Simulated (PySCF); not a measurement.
# ethyl methyl carbonate (C₄H₈O₃): a tour of settings, part 2 of 2

PySCF 2.14.0. Atoms count from 0. The steps go on from the part before.

## (4) NMR shieldings: BLYP/6-31G-J

The job: settings as JSON, then the geometry in Å.

```
{"job": {"kind": "nmr", "xc": "BLYP", "basis": "6-31G-J", "pop": false, "scf": {"max_cycle": 5}}, "charge": 0, "multiplicity": 1}
C     -2.204290     0.799847     0.512431
C     -1.707462    -0.603032     0.196243
O     -0.354422    -0.793109     0.619566
C      0.588025    -0.305316    -0.182818
O      0.407053     0.248297    -1.230540
O      1.778046    -0.555801     0.366823
C      2.913657    -0.096047    -0.354638
H     -3.252864     0.882397     0.241614
H     -1.635307     1.532991    -0.053655
H     -2.092405     1.006072     1.573874
H     -1.774841    -0.796992    -0.879018
H     -2.274419    -1.354745     0.748106
H      2.726187    -0.140994    -1.428824
H      3.737558    -0.749697    -0.078334
H      3.141070     0.934119    -0.072742
```

Level: GIAO BLYP/6-31G-J NMR shielding, non-relativistic, gas phase.

Output:

```text
final grid: 121432 points
cycle   1  E = -382.4727960683  dE =  1.135e+00  |g| = 1.200e+00  |ddm| = 3.690e+00
cycle   2  E = -381.5227858611  dE =  9.500e-01  |g| = 2.492e+00  |ddm| = 3.329e+00
cycle   3  E = -382.6715696339  dE = -1.149e+00  |g| = 6.449e-01  |ddm| = 2.623e+00
cycle   4  E = -382.7521121077  dE = -8.054e-02  |g| = 1.521e-01  |ddm| = 6.742e-01
cycle   5  E = -382.7554919538  dE = -3.380e-03  |g| = 5.601e-02  |ddm| = 1.279e-01
SCF not converged, last energy = -382.7554919538
```

Wall time 6 s (1 thread of Arm Neoverse V1, shared host); peak memory 0.46 GiB.

**What went wrong.** The cap of 5 cycles ended the SCF at a gradient of 5.6e-02. Cure: raise the cap. Numbers printed on the way are no properties of the molecule.

## (5) Shielding tensors: BP86/6-31G*

Same as in step 4 but for these lines:

```diff
@@ -1,2 +1,2 @@
-{"job": {"kind": "nmr", "xc": "BLYP", "basis": "6-31G-J", "pop": false, "scf": {"max_cycle": 5}}, "charge": 0, "multiplicity": 1}
+{"job": {"kind": "nmr", "xc": "BP86", "basis": "6-31G*", "pop": false, "scf": {"conv": 1e-06}}, "charge": 0, "multiplicity": 1}
 C     -2.204290     0.799847     0.512431
```

Method: GIAO BP86/6-31G* NMR shielding, non-relativistic, gas phase.

Output:

```text
final grid: 121432 points
cycle   1  E = -382.6791287806  dE =  1.006e+00  |g| = 1.103e+00  |ddm| = 3.642e+00
cycle   2  E = -381.9969974443  dE =  6.821e-01  |g| = 2.159e+00  |ddm| = 2.435e+00
cycle   3  E = -382.8587536098  dE = -8.618e-01  |g| = 5.145e-01  |ddm| = 1.870e+00
cycle   4  E = -382.9105689758  dE = -5.182e-02  |g| = 1.341e-01  |ddm| = 4.975e-01
cycle   5  E = -382.9134539971  dE = -2.885e-03  |g| = 4.525e-02  |ddm| = 1.105e-01
cycle   6  E = -382.9139152638  dE = -4.613e-04  |g| = 9.651e-03  |ddm| = 4.193e-02
cycle   7  E = -382.9139347353  dE = -1.947e-05  |g| = 2.932e-03  |ddm| = 9.314e-03
cycle   8  E = -382.9139365739  dE = -1.839e-06  |g| = 9.354e-04  |ddm| = 3.149e-03
cycle   9  E = -382.9139367505  dE = -1.766e-07  |g| = 4.562e-04  |ddm| = 8.965e-04
converged SCF energy = -382.9139367505

GIAO shielding tensors (ppm)
atom      isotropic    diamagn.    paramagn.     s11        s22        s33       span
  0 C      176.939     249.577     -72.638    159.669    179.555    191.594     31.925
  1 C      128.612     242.375    -113.763     93.774    120.318    171.744     77.970
  2 O      178.762     395.788    -217.026     71.798    224.259    240.228    168.430
  3 C       49.068     252.511    -203.443    -22.170     66.416    102.958    125.128
  4 O       75.381     400.440    -325.059    -53.370    -50.704    330.218    383.588
  5 O      202.046     393.309    -191.263     76.227    236.624    293.286    217.059
  6 C      139.621     244.582    -104.961    111.480    121.099    186.283     74.803
  7 H       31.583      29.188       2.395     28.018     28.813     37.917      9.899
  8 H       30.554      30.801      -0.247     25.912     31.378     34.372      8.460
  9 H       31.237      30.327       0.910     27.820     29.419     36.471      8.651
 10 H       27.509      29.693      -2.184     23.482     27.703     31.343      7.860
 11 H       28.374      29.374      -1.001     23.476     28.639     33.006      9.530
 12 H       27.789      28.185      -0.396     24.166     26.751     32.451      8.286
 13 H       28.798      28.083       0.714     25.013     27.257     34.123      9.109
 14 H       28.766      28.657       0.109     24.693     26.880     34.724     10.031
```

Wall time 13 s (1 thread of Arm Neoverse V1, shared host); peak memory 0.48 GiB.

Shifts follow as δ = σ(reference) − σ, with reference shieldings (ppm) from runs at the same level and on the same kind of geometry: ¹H TMS 32.35, ¹³C TMS 192.2, ¹⁷O H2O 322.9. The references are single molecules in the gas phase, so shifts against H2O, NH3, PH3, H3PO4 or CFCl3 are not on the usual liquid scales and can be off by tens of ppm. Atoms listed in one row are averaged.

| atoms | environment | σ (ppm) | δ (ppm) |
| --- | --- | --- | --- |
| C3 | carbonate carbon | 49.1 | 143.1 |
| C1 | sp3 CH2 bonded to O | 128.6 | 63.6 |
| C6 | methyl carbon bonded to O | 139.6 | 52.6 |
| C0 | methyl carbon | 176.9 | 15.2 |
| H10, H11 | hydrogen on an sp3 CH2 bonded to O | 27.94 | 4.41 |
| H12, H13, H14 | hydrogen on a methyl carbon bonded to O | 28.45 | 3.90 |
| H7, H8, H9 | hydrogen on a methyl carbon | 31.12 | 1.22 |
| O4 | carbonate carbonyl oxygen | 75.4 | 247.5 |
| O2 | carbonate alkoxy oxygen | 178.8 | 144.1 |
| O5 | carbonate alkoxy oxygen | 202.0 | 120.8 |

## (6) Excited states and response: PBE0/def2-SVPD

Same as in step 5 but for these lines:

```diff
@@ -1,2 +1,2 @@
-{"job": {"kind": "nmr", "xc": "BP86", "basis": "6-31G*", "pop": false, "scf": {"conv": 1e-06}}, "charge": 0, "multiplicity": 1}
+{"job": {"kind": "uv", "xc": "PBE0", "basis": "def2-SVPD", "nstates": 3, "ntriplets": 0, "tda": false, "scf": {"diis": false, "max_cycle": 56}}, "charge": 0, "multiplicity": 1}
 C     -2.204290     0.799847     0.512431
```

Level: TDDFT PBE0/def2-SVPD, vertical, gas phase, core orbitals frozen in the response.

Output:

```text
final grid: 121432 points
cycle   1  E = -382.0791489489  dE =  1.059e+00  |g| = 9.381e-01  |ddm| = 5.336e+00
cycle   2  E = -381.8295846767  dE =  2.496e-01  |g| = 1.505e+00  |ddm| = 2.443e+00
cycle   3  E = -381.4494137684  dE =  3.802e-01  |g| = 2.080e+00  |ddm| = 3.337e+00
cycle   4  E = -379.3432001226  dE =  2.106e+00  |g| = 3.555e+00  |ddm| = 6.921e+00
cycle   5  E = -376.0075088009  dE =  3.336e+00  |g| = 4.726e+00  |ddm| = 9.587e+00
cycle   6  E = -361.9067113902  dE =  1.410e+01  |g| = 7.393e+00  |ddm| = 1.292e+01
cycle   7  E = -297.6173193696  dE =  6.429e+01  |g| = 1.120e+01  |ddm| = 1.763e+02
cycle   8  E = -258.8509822869  dE =  3.877e+01  |g| = 1.854e+01  |ddm| = 1.716e+02
cycle   9  E = -253.1467311357  dE =  5.704e+00  |g| = 1.433e+01  |ddm| = 1.720e+02
cycle  10  E = -193.8755912289  dE =  5.927e+01  |g| = 1.978e+01  |ddm| = 1.555e+02
[... 36 cycles left out ...]
cycle  47  E = -125.2904501538  dE = -1.164e+01  |g| = 1.775e+01  |ddm| = 2.712e+02
cycle  48  E = -113.6533009354  dE =  1.164e+01  |g| = 1.792e+01  |ddm| = 2.712e+02
cycle  49  E = -125.2904501539  dE = -1.164e+01  |g| = 1.775e+01  |ddm| = 2.712e+02
cycle  50  E = -113.6533009354  dE =  1.164e+01  |g| = 1.792e+01  |ddm| = 2.712e+02
cycle  51  E = -125.2904501538  dE = -1.164e+01  |g| = 1.775e+01  |ddm| = 2.712e+02
cycle  52  E = -113.6533009354  dE =  1.164e+01  |g| = 1.792e+01  |ddm| = 2.712e+02
cycle  53  E = -125.2904501538  dE = -1.164e+01  |g| = 1.775e+01  |ddm| = 2.712e+02
cycle  54  E = -113.6533009354  dE =  1.164e+01  |g| = 1.792e+01  |ddm| = 2.712e+02
cycle  55  E = -125.2904501538  dE = -1.164e+01  |g| = 1.775e+01  |ddm| = 2.712e+02
cycle  56  E = -113.6533009354  dE =  1.164e+01  |g| = 1.792e+01  |ddm| = 2.712e+02
SCF not converged, last energy = -113.6533009354
```

Wall time 61 s (1 thread of Arm Neoverse V1, shared host); peak memory 0.75 GiB.

Diagnosis: The SCF swings between two densities 11.64 Eh apart: plain iteration without DIIS overshoots. Cure: turn DIIS on. Numbers printed on the way are no properties of the molecule.

## (7) Results

This closing draws on all 2 parts.

| quantity | value |
| --- | --- |
| lowest singlet (LDA/pcseg-1) | 6.92 eV (179 nm), f = 0.001 |
| brightest single state of those computed | state 3, 7.85 eV, f = 0.268 |
| lowest triplet | 6.52 eV |
| largest coupling of the table (PBE0/Sadlej pVTZ) | ¹J(C,H) C1–H10, 133.4 Hz |
| ¹³C shifts against TMS (BP86/6-31G*) | 143.1, 63.6, 52.6, 15.2 ppm |
| ¹H shifts against TMS (BP86/6-31G*, means over atoms taken as alike) | 4.41, 3.90, 1.22 ppm |
| ¹⁷O shifts against H2O (BP86/6-31G*) | 247.5, 144.1, 120.8 ppm |
| property runs in this session | 5, of which 2 failed and 0 gave unsound results |

**Reading.** Single values in the summary come from the first run of each kind that ended normally (LDA/pcseg-1; PBE0/Sadlej pVTZ; BP86/6-31G*), which need not be the best level. The first singlet state (HOMO→LUMO 0.98) lies at 6.92 eV and is dark; of the 6 states computed, the strongest absorption comes from state 3 at 7.85 eV. The lowest triplet lies 0.40 eV below the lowest singlet (triplets in Tamm-Dancoff, singlets in full TDDFT). States above −ε(HOMO) lie where TDDFT describes them poorly and they hang on the basis; the brightest is among them. The basis of LDA/pcseg-1 has no diffuse functions, so Rydberg states are missing and the high states are unreliable. Of the pairs tabulated at PBE0/Sadlej pVTZ, C1–H10 (mean over like pairs) couples most strongly (133.4 Hz; Fermi contact 132.6 Hz). Couplings across rotatable bonds belong to this one conformer; where others are populated, the observed values are averages. At BP86/6-31G*: The widest tensor belongs to O4: span 384 ppm, with a paramagnetic part of -325 ppm. Couplings from bases without tight functions are rough.
